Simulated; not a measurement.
# Si9AgH: the cost of one run

Computed with an electronic-structure code (DFT r2SCAN, scalar-relativistic, plane waves, PAW, unless a step's input says otherwise).

**1. Starting point**

The structure is trigonal, space group P31m (No. 157). Conventional cell: a = 6.668 Å, b = 6.668 Å, c = 27.823 Å, α = 90.00°, β = 90.00°, γ = 120.00°. Si (site symmetry m) is surrounded by 3 Si at 2.43 to 2.51 Å and 3 Ag at 2.53 to 2.58 Å. Ag (site symmetry m) has 3 Si at 2.53 to 2.58 Å in its first shell of neighbours. Si (site symmetry m) is surrounded by 4 Si at 2.36 to 2.43 Å. Around Si (site symmetry m) lie 4 Si at 2.36 Å. Si (site symmetry 3m) is surrounded by 4 Si at 2.36 Å. Si (site symmetry 3) is surrounded by 4 Si at 2.36 Å. Only part of the 13 independent sites is listed.

As a file:

```cif
data_structure
_symmetry_space_group_name_H-M 'P 1'
_symmetry_Int_Tables_number 1
_cell_length_a 6.6679
_cell_length_b 6.6679
_cell_length_c 27.8231
_cell_angle_alpha 90.000
_cell_angle_beta 90.000
_cell_angle_gamma 120.000
_cell_volume 1071.30
loop_
_atom_site_label
_atom_site_type_symbol
_atom_site_fract_x
_atom_site_fract_y
_atom_site_fract_z
_atom_site_occupancy
Si1 Si 0.11587 0.11587 0.73763 1
Ag1 Ag 0.74844 0.74844 0.76638 1
Si2 Si 0.55079 0.33333 0.73763 1
Ag2 Ag 0.91823 0.33333 0.76638 1
Si3 Si 0.33333 0.55079 0.73763 1
Ag3 Ag 0.33333 0.91823 0.76638 1
Si4 Si 0.00000 0.00000 0.65469 1
Si5 Si 0.66667 0.33333 0.65469 1
Si6 Si 0.33333 0.66667 0.65469 1
Si7 Si 0.00000 0.33333 0.62645 1
Si8 Si 0.66667 0.66667 0.62645 1
Si9 Si 0.33333 0.00000 0.62645 1
Si10 Si 0.00000 0.33333 0.54172 1
Si11 Si 0.66667 0.66667 0.54172 1
Si12 Si 0.33333 0.00000 0.54172 1
Si13 Si 0.33333 0.33333 0.51348 1
Si14 Si 0.00000 0.66667 0.51348 1
Si15 Si 0.66667 0.00000 0.51348 1
Si16 Si 0.33333 0.33333 0.42875 1
Si17 Si 0.00000 0.66667 0.42875 1
Si18 Si 0.66667 0.00000 0.42875 1
Si19 Si 0.00000 0.00000 0.40050 1
Si20 Si 0.66667 0.33333 0.40050 1
Si21 Si 0.33333 0.66667 0.40050 1
Si22 Si 0.00000 0.00000 0.31577 1
Si23 Si 0.66667 0.33333 0.31577 1
Si24 Si 0.33333 0.66667 0.31577 1
Si25 Si 0.00000 0.33333 0.28753 1
Si26 Si 0.66667 0.66667 0.28753 1
Si27 Si 0.33333 0.00000 0.28753 1
H1 H 0.00000 0.33333 0.23362 1
H2 H 0.66667 0.66667 0.23362 1
H3 H 0.33333 0.00000 0.23362 1
```

**2. Relaxing the atoms: Si27Ag3H3 slab, no spin**

The input, input.yaml:

```yaml
crystal:
  lattice:
    - [6.6678785, 0.0, 0.0]
    - [-3.33393925, 5.77455217, 0.0]
    - [0.0, 0.0, 27.82307228]
  atoms:
    - { symbol: Si, position: [0.11587286, 0.11587286, 0.73762782] }
    - { symbol: Ag, position: [0.74843965, 0.74843965, 0.76638094] }
    - { symbol: Si, position: [0.5507938, 0.33333333, 0.73762782] }
    - { symbol: Ag, position: [0.91822701, 0.33333333, 0.76638094] }
    - { symbol: Si, position: [0.33333333, 0.5507938, 0.73762782] }
    - { symbol: Ag, position: [0.33333333, 0.91822701, 0.76638094] }
    - { symbol: Si, position: [0.0, 0.0, 0.65469482] }
    - { symbol: Si, position: [0.66666667, 0.33333333, 0.65469482] }
    - { symbol: Si, position: [0.33333333, 0.66666667, 0.65469482] }
    - { symbol: Si, position: [0.0, 0.33333333, 0.62645146] }
    - { symbol: Si, position: [0.66666667, 0.66666667, 0.62645146] }
    - { symbol: Si, position: [0.33333333, 0.0, 0.62645146] }
    - { symbol: Si, position: [0.0, 0.33333333, 0.54172138] }
    - { symbol: Si, position: [0.66666667, 0.66666667, 0.54172138] }
    - { symbol: Si, position: [0.33333333, 0.0, 0.54172138] }
    - { symbol: Si, position: [0.33333333, 0.33333333, 0.51347802] }
    - { symbol: Si, position: [0.0, 0.66666667, 0.51347802] }
    - { symbol: Si, position: [0.66666667, 0.0, 0.51347802] }
    - { symbol: Si, position: [0.33333333, 0.33333333, 0.42874795] }
    - { symbol: Si, position: [0.0, 0.66666667, 0.42874795] }
    - { symbol: Si, position: [0.66666667, 0.0, 0.42874795] }
    - { symbol: Si, position: [0.0, 0.0, 0.40050459] }
    - { symbol: Si, position: [0.66666667, 0.33333333, 0.40050459] }
    - { symbol: Si, position: [0.33333333, 0.66666667, 0.40050459] }
    - { symbol: Si, position: [0.0, 0.0, 0.31577451] }
    - { symbol: Si, position: [0.66666667, 0.33333333, 0.31577451] }
    - { symbol: Si, position: [0.33333333, 0.66666667, 0.31577451] }
    - { symbol: Si, position: [0.0, 0.33333333, 0.28753115] }
    - { symbol: Si, position: [0.66666667, 0.66666667, 0.28753115] }
    - { symbol: Si, position: [0.33333333, 0.0, 0.28753115] }
    - { symbol: H, position: [0.0, 0.33333333, 0.23361906] }
    - { symbol: H, position: [0.66666667, 0.66666667, 0.23361906] }
    - { symbol: H, position: [0.33333333, 0.0, 0.23361906] }
scf:
  occupations: { method: gaussian, width: 0.03 }
output:
  forces: true
  write_density: true
  write_potential: true
  elf: true
  volumetric_format: npy
hamiltonian:
  xc: r2scan
efield:
  axis: 3
  dipole_correction: true
kpoints:
  mp_grid: { grid: [5, 5, 1] }
relax:
  f_tol: 0.015
```

Launch:

```
> dft run input.yaml --threads 8 --pin off --max-ram 12288MiB --backend cpu --events-out ev --progress --plain --runs-dir out
```

Q: Estimate wall time and peak memory on 8 threads of Intel Xeon Platinum 8488C (Sapphire Rapids), shared host.

About 2.1 min, with a peak of 5.7 GiB.
